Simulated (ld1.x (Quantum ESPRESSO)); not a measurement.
# A TM potential for Tb, from input to tests

Do these settings give a usable potential? It is generated, then checked for transferability, scattering, ghosts and hardness.

Method: ld1.x (Quantum ESPRESSO) 7.5, PBE, scalar-relativistic.

### 1 Starting point

The settings as typed:

* element: terbium (Tb, Z = 65)
* type: norm-conserving Troullier–Martins (Kleinman–Bylander form)
* frozen core: [Xe]
* valence charge: 11
* reference configuration: 4f9 5d0 6s2 6p0
* partial waves: 6p (bound, empty): rc 3.00 bohr; 5d (bound, empty): rc 3.80 bohr; 4f (bound): rc 1.10 bohr; 6s (bound): rc 3.35 bohr
* local potential: the s channel
* core correction: not asked for

An earlier all-electron run gives the scale for the radii.

All-electron outer shells of the reference configuration (PBE, scalar-relativistic, ld1.x):

| shell | level (eV) | outermost node (bohr) | outermost maximum (bohr) |
| --- | --- | --- | --- |
| 5s | -47.48 | 0.64 | 1.18 |
| 5p | -24.83 | 0.69 | 1.35 |
| 6s | -3.70 | 1.60 | 3.54 |
| 4f | -3.03 | – | 0.56 |
| 5d | -1.30 | 0.78 | 2.12 |
| 6p | -1.17 | 1.96 | 4.83 |

### 2 Generating the potential

Contents of Tb.in:

```
 &input
   title='Tb', zed=65., rel=1, dft='PBE', iswitch=3,
   config='[Xe] 4f9 5d0 6s2 6p0',
   nld=4, rlderiv=4.10, eminld=-2.0, emaxld=5.0, deld=0.02
 /
 &inputp
   pseudotype=2, tm=.true., lloc=0,
   nlcc=.false.,
   file_pseudopw='Tb.UPF', file_wfcaegen='ae.wfc', file_wfcncgen='nc.wfc', file_beta='beta', file_chi='chi'
 /
4
6P  2  1   0.00   0.00  3.00  3.00  0.0
5D  3  2   0.00   0.00  3.80  3.80  0.0
4F  4  3   9.00   0.00  1.10  1.10  0.0
6S  1  0   2.00   0.00  3.35  3.35  0.0
 &test
   configts(1)='4f9 5d0 6s2 6p0'
 /
```

Launch:

```bash
$ ld1.x < Tb.in > Tb.out
```

Output in Tb.out (without the banner and most projector matrices):

```text
     Program LD1 v.7.5
     --------------------------- All-electron run ----------------------------

     Tb
     scalar relativistic calculation

     atomic number is 65.00
     dft =PBE   lsd =0 sic =0 latt =0  beta=0.20 tr2=1.0E-14
     Exchange-correlation= PBE
                           (   1   4   3   4   0   0   0)
     mesh =1263 r(mesh) =  99.54529 a.u. xmin = -7.00 dx = 0.01250
     1 Ry =  13.60569312 eV, c = 137.03599908

     n l     nl                  e(Ry)          e(Ha)          e(eV)
     1 0     1S 1( 2.00)     -3811.8057     -1905.9029    -51862.2592
     2 0     2S 1( 2.00)      -631.8709      -315.9354     -8597.0414
     2 1     2P 1( 6.00)      -561.4285      -280.7143     -7638.6239
     3 0     3S 1( 2.00)      -140.1452       -70.0726     -1906.7726
     3 1     3P 1( 6.00)      -118.4253       -59.2126     -1611.2582
     4 0     4S 1( 2.00)       -27.7556       -13.8778      -377.6348
     4 1     4P 1( 6.00)       -20.6065       -10.3033      -280.3658
     3 2     3D 1(10.00)       -90.1443       -45.0722     -1226.4764
     5 0     5S 1( 2.00)        -3.4900        -1.7450       -47.4834
     5 1     5P 1( 6.00)        -1.8249        -0.9125       -24.8292
     4 2     4D 1(10.00)       -10.7983        -5.3992      -146.9188
     4 3     4F 1( 9.00)        -0.2226        -0.1113        -3.0293
     5 2     5D 1( 0.00)        -0.0956        -0.0478        -1.3001
     6 0     6S 1( 2.00)        -0.2723        -0.1361        -3.7045
     6 1     6P 1( 0.00)        -0.0861        -0.0431        -1.1719

     final scf error:  9.3E-15 reached in  29 iterations

     Etot =  -23417.890058 Ry,  -11708.945029 Ha, -318616.625721 eV

     Ekin =   25206.987023 Ry,   12603.493512 Ha,  342958.529995 eV
     Encl =  -57232.422066 Ry,  -28616.211033 Ha, -778686.771319 eV
     Eh   =    9119.289929 Ry,    4559.644965 Ha,  124074.260275 eV
     Exc  =    -511.744945 Ry,    -255.872472 Ha,   -6962.644673 eV

     normalization and overlap integrals

     s(1S/1S) =  1.000000  <r> =   0.0215  <r2> =    0.0006  r(max) =   0.0136
     s(2S/2S) =  1.000000  <r> =   0.0915  <r2> =    0.0099  r(max) =   0.0772
     s(2P/2P) =  1.000000  <r> =   0.0809  <r2> =    0.0080  r(max) =   0.0632
     s(3S/3S) =  1.000000  <r> =   0.2393  <r2> =    0.0655  r(max) =   0.2205
     s(3P/3P) =  1.000000  <r> =   0.2381  <r2> =    0.0657  r(max) =   0.2150
     s(4S/4S) =  1.000000  <r> =   0.5414  <r2> =    0.3309  r(max) =   0.5031
     s(4P/4P) =  1.000000  <r> =   0.5736  <r2> =    0.3743  r(max) =   0.5289
     s(3D/3D) =  1.000000  <r> =   0.2165  <r2> =    0.0551  r(max) =   0.1761
     s(5S/5S) =  1.000000  <r> =   1.3267  <r2> =    1.9829  r(max) =   1.1772
     s(5P/5P) =  1.000000  <r> =   1.5733  <r2> =    2.8232  r(max) =   1.3507
     s(4D/4D) =  1.000000  <r> =   0.6238  <r2> =    0.4517  r(max) =   0.5491
     s(4F/4F) =  1.000000  <r> =   0.9101  <r2> =    1.1651  r(max) =   0.5561
     s(5D/5D) =  1.000000  <r> =   3.4626  <r2> =   15.4701  r(max) =   2.1183
     s(6S/6S) =  1.000000  <r> =   4.1636  <r2> =   19.7612  r(max) =   3.5364
     s(6P/6P) =  1.000000  <r> =   5.9742  <r2> =   41.2636  r(max) =   4.8337

     ------------------------ End of All-electron run ------------------------

     --------------------- Generating NC pseudopotential ---------------------

      Generating local pot.: lloc=0, matching radius rcloc =   3.3500

      Wfc   6P  rcut= 3.006  Using Troullier-Martins method

      Wfc   5D  rcut= 3.764  Using Troullier-Martins method

      Wfc   4F  rcut= 1.106  Using Troullier-Martins method

     ------------------- End of pseudopotential generation -------------------

     [... the all-electron block is printed once more ...]


     Computing logarithmic derivative in   4.08321

       Warning: n=4, l=3 expected 0 nodes, found 1
       Setting wfc to zero for this iteration
       (This warning will only be printed once per wavefunction)

     Computing logarithmic derivative in   4.08321
     Computing the partial wave expansion
       no projector for channel:   0
     R is outside the sphere for l=    1 j= 0.00
     R is outside the sphere for l=    2 j= 0.00
     R is outside the sphere for l=    3 j= 0.00

     ---------------------- Testing the pseudopotential ----------------------

     Tb
     scalar relativistic calculation

     atomic number is 65.00   valence charge is 11.00
     dft =PBE   lsd =0 sic =0 latt =0  beta=0.20 tr2=1.0E-14
     mesh =1263 r(mesh) =  99.54529 xmin = -7.00 dx = 0.01250

     n l     nl             e AE (Ry)        e PS (Ry)    De AE-PS (Ry)
     4 3     4F   1( 9.00)       -0.22265       -0.22261       -0.00004
     3 2     5D   1( 0.00)       -0.09556       -0.09556       -0.00000
     1 0     6S   1( 2.00)       -0.27228       -0.27228        0.00000
     2 1     6P   1( 0.00)       -0.08613       -0.08613       -0.00000

     eps = 5.2E-15  iter = 23

     Etot =  -23417.890058 Ry,  -11708.945029 Ha, -318616.625721 eV
     Etotps =   -91.194849 Ry,     -45.597424 Ha,   -1240.769124 eV

     Ekin =     285.689235 Ry,     142.844617 Ha,    3887.000059 eV
     Encl =    -153.110122 Ry,     -76.555061 Ha,   -2083.169337 eV
     Ehrt =      93.261757 Ry,      46.630878 Ha,    1268.890840 eV
     Ecxc =     -15.757301 Ry,      -7.878650 Ha,    -214.388996 eV
     Epseu=    -301.278417 Ry,    -150.639209 Ha,   -4099.101689 eV

     ---------------------- End of pseudopotential test ----------------------
```

It took 4 s on 1 thread of Neoverse-V1, shared host. This counts the later configuration tests of the new file too.

All-electron and pseudo partial waves u(r) = r·R(r), from the program's wave files:

| r (bohr) | 4f AE | 4f PS | 6p AE | 6p PS |
| --- | --- | --- | --- | --- |
| 0.190 | 0.3612 | 0.0979 | -0.0637 | 0.0096 |
| 0.380 | 0.9254 | 0.7537 | 0.0847 | 0.0353 |
| 0.570 | 1.0652 | 1.1928 | 0.0631 | 0.0681 |
| 0.760 | 0.9736 | 1.0335 | -0.0510 | 0.0973 |
| 0.950 | 0.8255 | 0.8281 | -0.1386 | 0.1154 |
| 1.140 | 0.6836 | 0.6836 | -0.1741 | 0.1205 |
| 1.330 | 0.5626 | 0.5626 | -0.1663 | 0.1166 |
| 1.520 | 0.4633 | 0.4633 | -0.1299 | 0.1098 |
| 1.710 | 0.3829 | 0.3829 | -0.0775 | 0.1053 |
| 1.900 | 0.3180 | 0.3180 | -0.0181 | 0.1067 |
| 2.090 | 0.2656 | 0.2656 | 0.0427 | 0.1165 |
| 2.280 | 0.2233 | 0.2233 | 0.1015 | 0.1367 |
| 2.470 | 0.1890 | 0.1890 | 0.1564 | 0.1682 |
| 2.660 | 0.1610 | 0.1610 | 0.2065 | 0.2085 |
| 2.850 | 0.1380 | 0.1380 | 0.2515 | 0.2516 |
| 3.040 | 0.1190 | 0.1190 | 0.2915 | 0.2915 |
| 3.230 | 0.1032 | 0.1032 | 0.3264 | 0.3264 |
| 3.420 | 0.0900 | 0.0900 | 0.3565 | 0.3565 |
| 3.610 | 0.0788 | 0.0788 | 0.3819 | 0.3819 |
| 3.800 | 0.0693 | 0.0693 | 0.4028 | 0.4028 |
| 3.990 | 0.0611 | 0.0611 | 0.4194 | 0.4194 |
| 4.180 | 0.0540 | 0.0540 | 0.4320 | 0.4320 |
| 4.370 | 0.0478 | 0.0478 | 0.4410 | 0.4410 |
| 4.560 | 0.0425 | 0.0425 | 0.4465 | 0.4465 |
| 4.750 | 0.0377 | 0.0377 | 0.4490 | 0.4490 |
| 4.940 | 0.0336 | 0.0336 | 0.4488 | 0.4488 |

[end of part 1 of 2]
